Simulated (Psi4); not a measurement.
# C2H6Ga (SMILES C[Ga]C) at UM06-2X/6-31G(d) (spherical functions)

Aim: the energy change on altering one bond length of C2H6Ga at UM06-2X/6-31G* (spherical functions), from 2 runs. 

The results are computed with Psi4 1.11.

## 1. The molecule

C2H6Ga: 9 atoms, total charge 0, spin state doublet. As SMILES, `C[Ga]C`. The coordinates come from a PBE0-D4/def2-TZVP relaxation.

Bond lengths: C1–Ga2 1.998 Å, Ga2–C3 1.998 Å, C1–H4 1.095 Å, C1–H5 1.095 Å, C1–H6 1.089 Å, C3–H7 1.089 Å, C3–H8 1.095 Å, C3–H9 1.095 Å. Some angles: C1–Ga2–C3 118.1°, Ga2–C1–H4 108.6°, Ga2–C1–H5 108.9°, Ga2–C1–H6 113.3°, Ga2–C3–H7 113.3°, Ga2–C3–H8 108.8°, Ga2–C3–H9 108.7°, H4–C1–H5 107.9°, H4–C1–H6 109.0°, H5–C1–H6 109.1°.

## 2. A single-point energy at UM06-2X/6-31G(d) (spherical functions)

File c2h6ga.xyz:

```xyz
9
C2H6Ga
C     -1.246620     1.163020     0.175280
Ga     0.456630     0.385560     0.873010
C      1.273950    -1.139610    -0.126050
H     -2.014290     0.382510     0.177460
H     -1.092470     1.479700    -0.861100
H     -1.602690     2.011340     0.758180
H      2.201980    -1.496820     0.318200
H      1.469380    -0.822030    -1.155250
H      0.554120    -1.963680    -0.159730
```

File run.py:

```python
import psi4

psi4.set_memory('2200 MB')
psi4.set_num_threads(1)
psi4.core.set_output_file('output.dat', False)

with open('c2h6ga.xyz') as f:
    atoms = ''.join(f.readlines()[2:])
mol = psi4.geometry('0 2\n' + atoms + 'symmetry c1')

psi4.set_options({
    'basis': '6-31G*',
    'reference': 'uks',
    'puream': True,
    'e_convergence': 1e-09,
    'd_convergence': 1e-08,
    'scf_type': 'pk',
    'dft_radial_points': 99,
    'dft_spherical_points': 590,
    'maxiter': 100,
})

e_tot, wfn = psi4.energy("M06-2X", molecule=mol, return_wfn=True)
print(f'M06-2X energy: {e_tot:.10f} Eh')
for k, v in sorted(psi4.core.scalar_variables().items()):
    print(f'{k:45s} {v:18.10f}')
```

Command:

```
$ python run.py
```

output.dat:

```text
[...]
  Running in c1 symmetry.
[...]
  Nuclear repulsion =  167.444230096275078
[...]
  Multiplicity = 2
[...]
  Nalpha       = 25
  Nbeta        = 24
[...]
    Number of basis functions: 72
[...]
   @UKS iter   1: -2002.51248723075105   -2.51380e+00   3.95814e-02 DIIS/ADIIS
[...]
   @UKS iter  14: -2004.30117308331432   -1.81899e-12   6.11980e-09 DIIS
[...]
   @S^2 Observed:                7.527650473E-01
[...]
    Orbital Energies [Eh]
    ---------------------
    Alpha Occupied:
       1A   -374.699244     2A    -46.616848     3A    -41.377480
       4A    -41.375989     5A    -41.374197     6A    -10.511061
       7A    -10.511051     8A     -5.750997     9A     -4.025678
      10A     -4.019816    11A     -4.015160    12A     -0.970862
      13A     -0.967843    14A     -0.964570    15A     -0.963568
      16A     -0.960429    17A     -0.767731    18A     -0.754734
      19A     -0.460759    20A     -0.458477    21A     -0.449700
      22A     -0.449018    23A     -0.441933    24A     -0.322991
      25A     -0.211874
    Alpha Virtual:
[...]
  @UKS Final Energy: -2004.30117308331432
   => Energetics <=
    Nuclear Repulsion Energy =            167.4442300962750778
    One-Electron Energy =               -3123.8334202921214455
    Two-Electron Energy =                 993.7951026364711424
    DFT Exchange-Correlation Energy =     -41.7070855239392131
    Empirical Dispersion Energy =           0.0000000000000000
    VV10 Nonlocal Energy =                  0.0000000000000000
    Total Energy =                      -2004.3011730833143247
[...]
 Multipole Moments:
 ------------------------------------------------------------------------------------
     Multipole            Electronic (a.u.)      Nuclear  (a.u.)        Total (a.u.)
 ------------------------------------------------------------------------------------
 L = 1.  Multiply by 2.5417464519 to convert [e a0] to [Debye]
 Dipole X            :          3.0577114           -3.1510361           -0.0933247
 Dipole Y            :          2.5819775           -2.6608883           -0.0789108
 Dipole Z            :          5.8439955           -6.0217799           -0.1777844
 Magnitude           :                                                    0.2157399
[...]
```

Standard output:

```text
M06-2X energy: -2004.3011730833 Eh
CURRENT ENERGY                                  -2004.3011730833
CURRENT REFERENCE ENERGY                        -2004.3011730833
DD SOLVATION ENERGY                                 0.0000000000
DFT FUNCTIONAL TOTAL ENERGY                     -2004.3011730833
DFT TOTAL ENERGY                                -2004.3011730833
DFT VV10 ENERGY                                     0.0000000000
DFT XC ENERGY                                     -41.7070855239
GRID ELECTRONS ALPHA                               24.9999997664
GRID ELECTRONS BETA                                23.9999997455
GRID ELECTRONS TOTAL                               48.9999995118
NUCLEAR REPULSION ENERGY                          167.4442300963
ONE-ELECTRON ENERGY                             -3123.8334202921
PCM POLARIZATION ENERGY                             0.0000000000
PE ENERGY                                           0.0000000000
SCF ITERATION ENERGY                            -2004.3011730833
SCF ITERATIONS                                     14.0000000000
SCF TOTAL ENERGY                                -2004.3011730833
TWO-ELECTRON ENERGY                               993.7951026365
XC GRID RADIAL POINTS                              99.0000000000
XC GRID SPHERICAL POINTS                          590.0000000000
XC GRID TOTAL POINTS                           501177.0000000000
```

It took 77 s on 1 thread of AMD EPYC 7R43 (Zen 3), shared host; peak memory 1.3 GiB.

## 3. The distorted shape, same level

File input.inp:

```
memory 2.2 GB

molecule geom {
  0 2
  C     -2.360274     1.591679    -0.357829
  Ga    -0.657024     0.814219     0.339901
  C      0.160296    -0.710951    -0.659159
  H     -3.127944     0.811169    -0.355649
  H     -2.206124     1.908359    -1.394209
  H     -2.716344     2.439999     0.225071
  H      2.201980    -1.496820     0.318200
  H      0.355726    -0.393371    -1.688359
  H     -0.559534    -1.535021    -0.692839
  symmetry c1
}

set basis 6-31G*
set reference uks
set puream true
set e_convergence 1e-09
set d_convergence 1e-08
set scf_type pk
set dft_radial_points 99
set dft_spherical_points 590
set maxiter 100

result, w = energy("m06-2x", return_wfn=True)
oeprop(w, "DIPOLE", "MULLIKEN_CHARGES", "QUADRUPOLE", title="M06-2X")
print_variables()
```

Command:

```
$ psi4 -n 1 input.inp input.out
```

input.out (excerpt; [...] marks lines left out):

```text
[...]
  Running in c1 symmetry.
[...]
  Nuclear repulsion =  163.611751618108201
[...]
  Multiplicity = 2
[...]
  Nalpha       = 25
  Nbeta        = 24
[...]
    Number of basis functions: 72
[...]
   @UKS iter   1: -2001.87802108234018   -2.18644e+00   4.01053e-02 ADIIS/DIIS
[...]
   @UKS iter  20: -2004.13040985714315    0.00000e+00   3.84651e-09 DIIS
[...]
   @S^2 Observed:                1.492822365E+00
[...]
  @UKS Final Energy: -2004.13040985714315
   => Energetics <=
    Nuclear Repulsion Energy =            163.6117516181082010
    One-Electron Energy =               -3115.7056949046818772
    Two-Electron Energy =                 989.5983299485030784
    DFT Exchange-Correlation Energy =     -41.6347965190728928
    Empirical Dispersion Energy =           0.0000000000000000
    VV10 Nonlocal Energy =                  0.0000000000000000
    Total Energy =                      -2004.1304098571431496
[...]
 Multipole Moments:
 ------------------------------------------------------------------------------------
     Multipole            Electronic (a.u.)      Nuclear  (a.u.)        Total (a.u.)
 ------------------------------------------------------------------------------------
 L = 1.  Multiply by 2.5417464519 to convert [e a0] to [Debye]
 Dipole X            :          1.6378826           -2.0965990           -0.4587163
 Dipole Y            :          3.1471996           -3.0667541            0.0804456
 Dipole Z            :          5.1841622           -5.5170182           -0.3328560
 Magnitude           :                                                    0.5724380
 L = 2.  Multiply by 1.3450342976 to convert [e a0^2] to [Debye ang]
 Quadrupole XX       :       -176.4880695          150.9462772          -25.5417923
 Quadrupole XY       :        107.9506242         -105.8459473            2.1046769
[...]
  Mulliken Charges: (a.u.)
   Center  Symbol    Alpha    Beta     Spin     Total
[...]
```

Run time: 1.7 min. Hardware: 1 thread of AMD EPYC 7R43 (Zen 3), shared host; peak memory 1.3 GiB.

## 4. What came out

Level: UM06-2X/6-31G* (spherical functions).

| quantity | value |
| --- | --- |
| first shape: total energy | -2004.30117 Eh |
| first shape: dipole moment | 0.55 D |
| first shape: HOMO energy (highest over α and β) | -5.77 eV |
| first shape: LUMO energy (lowest over α and β) | -2.00 eV |
| first shape: ⟨S²⟩ | 0.753 |
| distorted shape: total energy | -2004.13041 Eh |
| distorted shape: dipole moment | 1.45 D |
| distorted shape: HOMO energy (highest over α and β) | -5.91 eV |
| distorted shape: LUMO energy (lowest over α and β) | -2.08 eV |
| distorted shape: ⟨S²⟩ | 1.493 |
| energy change with the C3–H7 bond stretched from 1.089 to 2.396 Å | 4.647 eV |

With the C3–H7 bond stretched from 1.089 to 2.396 Å the energy rises by 4.65 eV (448 kJ/mol). The first shape isn't relaxed at this level, so the change isn't measured from a minimum. ⟨S²⟩ (distorted shape) is 1.49 where a pure doublet has 0.75: the reference is spin-contaminated. Mulliken charges (distorted shape) run from -0.69 on C1 to +0.27 on Ga2.
